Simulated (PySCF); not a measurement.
# C2H9BNP (SMILES CN(C)BP) at 3 levels

Wanted: a comparison of 3 runs (HF/6-31G*, B3LYP/6-31G*, BLYP/pcseg-1) of C2H9BNP. 

The calculation is run with PySCF 2.14.0.

1 further run of the same task is left out (set aside as unsound or not needed).

## 1. The structure to begin with

C2H9BNP has 14 atoms, charge 0, and is taken as a singlet. SMILES: `CN(C)BP`. The coordinates come from a GFN2-xTB relaxation. This is one conformer, not always the lowest.

Bond lengths: C1–N2 1.446 Å, N2–C3 1.447 Å, N2–B4 1.378 Å, B4–P5 1.919 Å, C1–H6 1.089 Å, C1–H7 1.095 Å, C1–H8 1.094 Å, C3–H9 1.094 Å, C3–H10 1.094 Å, C3–H11 1.086 Å, B4–H12 1.173 Å, P5–H13 1.383 Å, P5–H14 1.385 Å. Some angles: C1–N2–C3 111.5°, C1–N2–B4 125.0°, C3–N2–B4 123.5°, N2–B4–P5 121.5°, N2–C1–H6 110.0°, N2–C1–H7 110.7°, N2–C1–H8 110.2°, N2–C3–H9 110.4°, N2–C3–H10 110.4°, N2–C3–H11 110.1°.

## 2. Energy and forces at HF/6-31G(d) (spherical functions) (run 1)

input.py

```python
from pyscf import gto

system = gto.Mole()
system.atom = '''
C       -0.487660      -0.309440       1.288510
N        0.325770      -0.168100       0.101510
C        1.433690      -1.098980       0.102870
B        0.090220       0.733100      -0.914540
P       -1.388320       1.954930      -0.846980
H       -1.258060       0.459700       1.306610
H       -0.965800      -1.294250       1.314090
H        0.131360      -0.206110       2.184560
H        1.065950      -2.128360       0.153820
H        2.078500      -0.923500       0.969580
H        2.021780      -0.979440      -0.802800
H        0.848580       0.797310      -1.806900
H       -1.496790       2.155490      -2.210940
H       -2.399230       1.007640      -0.839390
'''
system.spin = 0
system.verbose = 4
system.basis = '6-31g*'
system.charge = 0
system.max_memory = 1860
system.build()

myscf = system.RHF()
myscf.conv_tol = 1e-10
myscf.kernel()
if not myscf.converged:
    myscf = myscf.newton().run(myscf.mo_coeff, myscf.mo_occ)

e_tot = myscf.e_tot
print('Final energy', e_tot)
grad = myscf.nuc_grad_method().kernel()
dip = myscf.dip_moment()
pop, q = myscf.mulliken_pop()
```

On the command line:

```
OMP_NUM_THREADS=1 python input.py
```

Log:

```text
PySCF version 2.14.0

[... 70 lines left out ...]
converged SCF energy = -500.844467887052
Final energy -500.84446788705174
[... 11 lines left out ...]
Dipole moment(X, Y, Z, Debye):  0.84312, -2.23325,  0.80686
[... 107 lines left out ...]
charge of   13H =     -0.00630
```

Wall time 15 s (1 thread of Intel Xeon at 2.70GHz, shared host); peak memory 0.19 GiB.

## 3. Energy and forces at B3LYP/6-31G(d) (spherical functions) (run 2)

job.py

```python
# CN(C)BP
import pyscf.grad
from pyscf import gto, dft

mol = gto.Mole()
mol.atom = '''
C       -0.487660      -0.309440       1.288510
N        0.325770      -0.168100       0.101510
C        1.433690      -1.098980       0.102870
B        0.090220       0.733100      -0.914540
P       -1.388320       1.954930      -0.846980
H       -1.258060       0.459700       1.306610
H       -0.965800      -1.294250       1.314090
H        0.131360      -0.206110       2.184560
H        1.065950      -2.128360       0.153820
H        2.078500      -0.923500       0.969580
H        2.021780      -0.979440      -0.802800
H        0.848580       0.797310      -1.806900
H       -1.496790       2.155490      -2.210940
H       -2.399230       1.007640      -0.839390
'''
mol.basis = '6-31g*'
mol.verbose = 4
mol.max_memory = 1860
mol.build()

ks = dft.RKS(mol)
ks.xc = 'b3lyp'
ks.grids.level = 5
ks.conv_tol = 1e-10
ks.kernel()
if not ks.converged:
    ks = ks.newton().run(ks.mo_coeff, ks.mo_occ)

etot = ks.e_tot
print('E(%s) = %.9f' % ('B3LYP', etot))
grad = ks.Gradients().kernel()
ks.analyze()
```

On the command line:

```
OMP_NUM_THREADS=1 python job.py
```

Log:

```text
PySCF version 2.14.0

[... 100 lines left out ...]
Nuclear Repulsion Energy =             216.805861641839726
[... 13 lines left out ...]
MO #8   energy= -4.67543885070167  occ= 2
[... 11 lines left out ...]
MO #20  energy= -0.378021613369234 occ= 2
[... 11 lines left out ...]
MO #32  energy= 0.157066521576019  occ= 0
[... 11 lines left out ...]
MO #44  energy= 0.496795106769479  occ= 0
[... 11 lines left out ...]
MO #56  energy= 0.803847438788027  occ= 0
[... 11 lines left out ...]
MO #68  energy= 1.13784507120889   occ= 0
[... 11 lines left out ...]
MO #80  energy= 1.93719279960319   occ= 0
[... 11 lines left out ...]
MO #92  energy= 2.86673735290079   occ= 0
[... 109 lines left out ...]
Dipole moment(X, Y, Z, Debye):  0.79190, -2.39623,  0.95936
```

Wall time 51 s (1 thread of Intel Xeon at 2.70GHz, shared host); peak memory 0.95 GiB.

## 4. Energy and gradient at BLYP/pcseg-1 (run 3)

input.py

```python
import pyscf.grad
from pyscf import gto, dft

system = gto.M(
    atom='''
C   -0.487660  -0.309440   1.288510
N    0.325770  -0.168100   0.101510
C    1.433690  -1.098980   0.102870
B    0.090220   0.733100  -0.914540
P   -1.388320   1.954930  -0.846980
H   -1.258060   0.459700   1.306610
H   -0.965800  -1.294250   1.314090
H    0.131360  -0.206110   2.184560
H    1.065950  -2.128360   0.153820
H    2.078500  -0.923500   0.969580
H    2.021780  -0.979440  -0.802800
H    0.848580   0.797310  -1.806900
H   -1.496790   2.155490  -2.210940
H   -2.399230   1.007640  -0.839390
''',
    basis='pcseg-1',
    verbose=4,
    max_memory=1860,
    charge=0,
)

mf = dft.RKS(system, xc='blyp')
mf.conv_tol = 1e-10
mf.grids.level = 5
mf.kernel()
if not mf.converged:
    mf = mf.newton().run(mf.mo_coeff, mf.mo_occ)

etot = mf.e_tot
print('Final energy', etot)
grad = mf.Gradients().kernel()
dip = mf.dip_moment()
pop, q = mf.mulliken_pop()
```

On the command line:

```
OMP_NUM_THREADS=1 python input.py
```

Log:

```text
PySCF version 2.14.0

[... 86 lines left out ...]
converged SCF energy = -502.46521590456
Final energy -502.46521590455956
[... 12 lines left out ...]
Dipole moment(X, Y, Z, Debye):  0.76315, -2.36470,  1.09442
[... 134 lines left out ...]
charge of   13H =     -0.01044
```

It took 76 s on 1 thread of Intel Xeon at 2.70GHz, shared host; peak memory 1.3 GiB.

## 5. Overview of the runs

| run | level | integration grid | energy (Eh) | dipole moment (D) | HOMO energy (eV) | LUMO energy (eV) | wall time |
| --- | --- | --- | --- | --- | --- | --- | --- |
| 1 | HF/6-31G* (spherical functions) | – | -500.844468 | 2.52 | -9.31 | 4.09 | 15 s |
| 2 | B3LYP/6-31G* (spherical functions) | 5 | -502.606399 | 2.70 | -6.34 | 0.29 | 51 s |
| 3 | BLYP/pcseg-1 | 5 | -502.465216 | 2.72 | -5.43 | -0.64 | 76 s |

## 6. Summary of results

```
                       quantity          value
            run 3: total energy  -502.46522 Eh
           run 3: dipole moment         2.72 D
             run 3: HOMO energy       -5.43 eV
             run 3: LUMO energy       -0.64 eV
           run 3: HOMO–LUMO gap        4.79 eV
run 3: largest force on an atom     1.379 eV/Å
```

What this shows: The dipole moment (its size) runs from 2.52 D (HF/6-31G*) to 2.72 D (BLYP/pcseg-1). The two ends differ in method and basis. The HOMO–LUMO gap runs from 4.79 eV (BLYP/pcseg-1) to 13.40 eV (HF/6-31G*). Totals of different functionals can't be ranked against each other. All runs together took 2.4 min, the longest 76 s.
